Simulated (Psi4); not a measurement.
# A workflow on H2Se (SeH2)

We compute a geometry optimisation (BLYP-D3(BJ)/def2-SVP), then vibrational wavenumbers of H2Se (SeH2). 

The results are computed with Psi4 1.11.

## (1) The system as given

The species is H2Se (3 atoms), typed as a singlet with charge 0. As SMILES, `[H][Se][H]`. The shape comes from GFN2-xTB, which is rough for such elements, and wasn't checked as a minimum. The run starts from this shape.

Bond lengths: Se1–H2 1.436 Å, Se1–H3 1.439 Å. Angles: H2–Se1–H3 91.3°.

## (2) A geometry optimisation at BLYP-D3(BJ)/def2-SVP (density fitting) (run 1)

File job.dat:

```
memory 1600 MB

molecule {
  0 1
  Se
  H 1 1.436442
  H 1 1.43858 2 91.32998
  symmetry c1
}

set basis def2-SVP
set geom_maxiter 60

result, w = optimize("blyp-d3(bj)", return_wfn=True)
```

Started as:

```console
$ psi4 -i job.dat -o job.out -n 1
```

job.out:

```text
Psi4 1.11 release

gradient() will perform analytic gradient computation.

   => Loading Basis Set <=

    Name: DEF2-SVP
    Role: ORBITAL
    Keyword: BASIS

   => BLYP-D3(BJ): Empirical Dispersion <=

        s6 =       1.000000
        s8 =       2.699600
        a1 =       0.429800
        a2 =       4.235900

         ---------------------------------------------------------
                                   SCF
                              RKS Reference
                        1 Threads,   1525 MiB Core
         ---------------------------------------------------------

  ==> Geometry <==

    Molecular point group: c1
    Full point group: Cs

    Geometry (in Angstrom), charge = 0, multiplicity = 1:

[... 147 lines left out ...]
   @DF-RKS iter   6: -2402.48259613322080   -4.00169e-07   3.15082e-06 DIIS
[... 62 lines left out ...]
 Dipole Y            :          1.2517280           -1.4772820           -0.2255540
[... 244 lines left out ...]
   @DF-RKS iter   6: -2402.48464297570945   -2.55068e-09   1.22983e-07 DIIS
[... 42 lines left out ...]
 Dipole Y            :          1.3327110           -1.5430072           -0.2102962
[... 182 lines left out ...]
   @DF-RKS iter   6: -2402.48467862008738   -4.04725e-11   4.05081e-08 DIIS
[... 42 lines left out ...]
 Dipole Z            :         -0.0000000            0.0000000           -0.0000000
[... 182 lines left out ...]
  Energy and wave function converged.
[... 142 lines left out ...]
	Measures of convergence in internal coordinates in au.
[... 3 lines left out ...]
	----------------------------------------------------------------------------------------------
	   Step    Total Energy     Delta E     Max Force     RMS Force      Max Disp      RMS Disp
	----------------------------------------------------------------------------------------------
	  Convergence Criteria     1.00e-06 *    3.00e-04 *             o    1.20e-03 *             o
	----------------------------------------------------------------------------------------------
	     4   -2402.48467908   -4.62e-07 *    3.81e-05 *    3.01e-05 o    1.65e-04 *    1.30e-04 o  ~
	----------------------------------------------------------------------------------------------

Next Geometry in Ang
	Fragment 1 (Ang)

	   Se   0.0182880125   0.0180603159   0.0000000000
	    H   0.0182851698  -1.4708398459   0.0000000000
	    H  -1.4704973864   0.0364719714   0.0000000000

    Final optimized geometry and variables:
    Molecular point group: c1
    Full point group: Cs

    Geometry (in Angstrom), charge = 0, multiplicity = 1:

    SE
    H             1    1.488987
    H             1    1.488980      2   90.708528

    Psi4 run time: 0:00:07.26

[set-up sections that repeat, and orbital energies of the middle runs, are left out above]
```

The script printed:

```text
Optimizer: Optimization complete!
```

Run time: 8.4 s. Hardware: 1 thread of Intel Xeon Platinum 8488C (Sapphire Rapids), shared host; peak memory 0.3 GiB.

Step by step:

```csv
step,energy from the first frame kept (eV),largest force (eV/Å)
0,0.0000,1.6201
1,-0.0557,0.1446
2,-0.0567,0.0210
3,-0.0567,0.0025
```

After the run. Bond lengths: Se1–H2 1.489 Å, Se1–H3 1.489 Å. Angles: H2–Se1–H3 90.7°.

## (3) Vibrational wavenumbers at BLYP-D3(BJ)/def2-SVP (density fitting) (run 2)

File h2se.xyz:

```xyz
3
H2Se
Se     0.005460    -0.007809    -0.670697
H      1.062305    -0.017304     0.378146
H     -1.055971     0.025796     0.372997
```

File job.py:

```python
import psi4

psi4.set_memory(1600000000)
psi4.set_num_threads(1)
psi4.set_output_file('run.log', False)

with open('h2se.xyz') as f:
    atoms = ''.join(f.readlines()[2:])
m = psi4.geometry('0 1\n' + atoms + '')

psi4.set_options({
    'basis': 'def2-SVP',
    'reference': 'rks',
    't': 298.15,
    'rotational_symmetry_number': 2,
})

e = psi4.frequency("blyp-d3bj")
print(f'total energy {e:.8f} hartree = {e * 27.211386:.5f} eV')
for k in ('ZPVE', 'ENTHALPY', 'GIBBS FREE ENERGY'):
    print(f'{k}: {psi4.variable(k):.8f} Eh')
```

Started as:

```console
$ python job.py
```

run.log:

```text
Psi4 1.11 release

gradient() will perform analytic gradient computation.

   => Loading Basis Set <=

    Name: DEF2-SVP
    Role: ORBITAL
    Keyword: BASIS

   => BLYP-D3(BJ): Empirical Dispersion <=

        s6 =       1.000000
        s8 =       2.699600
        a1 =       0.429800
        a2 =       4.235900

         ---------------------------------------------------------
                                   SCF
                              RKS Reference
                        1 Threads,   1525 MiB Core
         ---------------------------------------------------------

  ==> Geometry <==

    Molecular point group: cs
    Full point group: Cs

    Geometry (in Bohr), charge = 0, multiplicity = 1:

[... 180 lines left out ...]
    Final Occupation by Irrep:
[... 253 lines left out ...]
 Dipole X            :         -0.0003724            0.0013711            0.0009986
[... 325 lines left out ...]
   @DF-RKS iter   4: -2402.48291400499056   -5.11383e-03   1.42960e-03 DIIS/ADIIS
[... 192 lines left out ...]
    Two-Electron Energy =                1053.4891144145449289
[... 338 lines left out ...]
                           Total Energy        Delta E     RMS |[F,P]|
[... 195 lines left out ...]
   @DF-RKS iter   8: -2402.48467764967518   -3.52293e-09   1.08659e-07 DIIS
[... 220 lines left out ...]
    Empirical Dispersion Energy =          -0.0019607416207927
[... 333 lines left out ...]
    Translational S                         39.124 [cal/(mol K)]      163.695 [J/(mol K)]       0.06234803 [mEh/K] (mol. weight = 81.9322 [u], P = 101325.00 [Pa])
[... 49 lines left out ...]
  Gibbs free energy, G = H - T * S
    Electronic contrib to G beyond E_e       0.000 [kcal/mol]        0.000 [kJ/mol]       0.00000000 [Eh]
    Translational contrib to G             -10.184 [kcal/mol]      -42.608 [kJ/mol]      -0.01622860 [Eh]
    Rotational contrib to G                 -3.067 [kcal/mol]      -12.833 [kJ/mol]      -0.00488769 [Eh]
    Vibrational contrib to G                 8.128 [kcal/mol]       34.006 [kJ/mol]       0.01295224 [Eh]
  Correction G                              -5.123 [kcal/mol]      -21.435 [kJ/mol]      -0.00816405 [Eh]
  Total G, Gibbs energy at  298.15 [K]                                                -2402.49284313 [Eh]
  *** Absolute Gibbs energy, not a free energy of formation ***

[set-up sections that repeat, and orbital energies of the middle runs, are left out above]
```

On the terminal:

```text
total energy -2402.48467908 hartree = -65374.93796 eV
ZPVE: 0.01295894 Eh
ENTHALPY: -2402.46790992 Eh
GIBBS FREE ENERGY: -2402.49284313 Eh
```

Wall time 18 s (1 thread of Intel Xeon Platinum 8488C (Sapphire Rapids), shared host); peak memory 0.34 GiB.

## (4) What came out

| quantity | value |
| --- | --- |
| run 1, BLYP-D3(BJ)/def2-SVP: total energy at the end | -2402.48468 Eh |
| run 1, BLYP-D3(BJ)/def2-SVP: dipole moment | 0.77 D |
| run 1, BLYP-D3(BJ)/def2-SVP: HOMO energy | -5.45 eV |
| run 1, BLYP-D3(BJ)/def2-SVP: LUMO energy | -0.58 eV |
| run 1, BLYP-D3(BJ)/def2-SVP: HOMO–LUMO gap | 4.87 eV |
| run 1, BLYP-D3(BJ)/def2-SVP: dispersion energy | -5.15 kJ/mol |
| run 2, BLYP-D3(BJ)/def2-SVP: lowest harmonic wavenumber | 1027 cm⁻¹ |
| run 2, BLYP-D3(BJ)/def2-SVP: highest harmonic wavenumber | 2340 cm⁻¹ |
| run 2, BLYP-D3(BJ)/def2-SVP: zero-point energy | 34.0 kJ/mol |
| run 2, BLYP-D3(BJ)/def2-SVP: ideal-gas entropy at 298.15 K (symmetry number 2 as used) | 52.5 cal/(mol K) |

What this shows: The optimisation (run 1, BLYP-D3(BJ)/def2-SVP) took 4 steps and changed the energy by -0.057 eV. All 3 modes are real, so the shape is a minimum at this level.
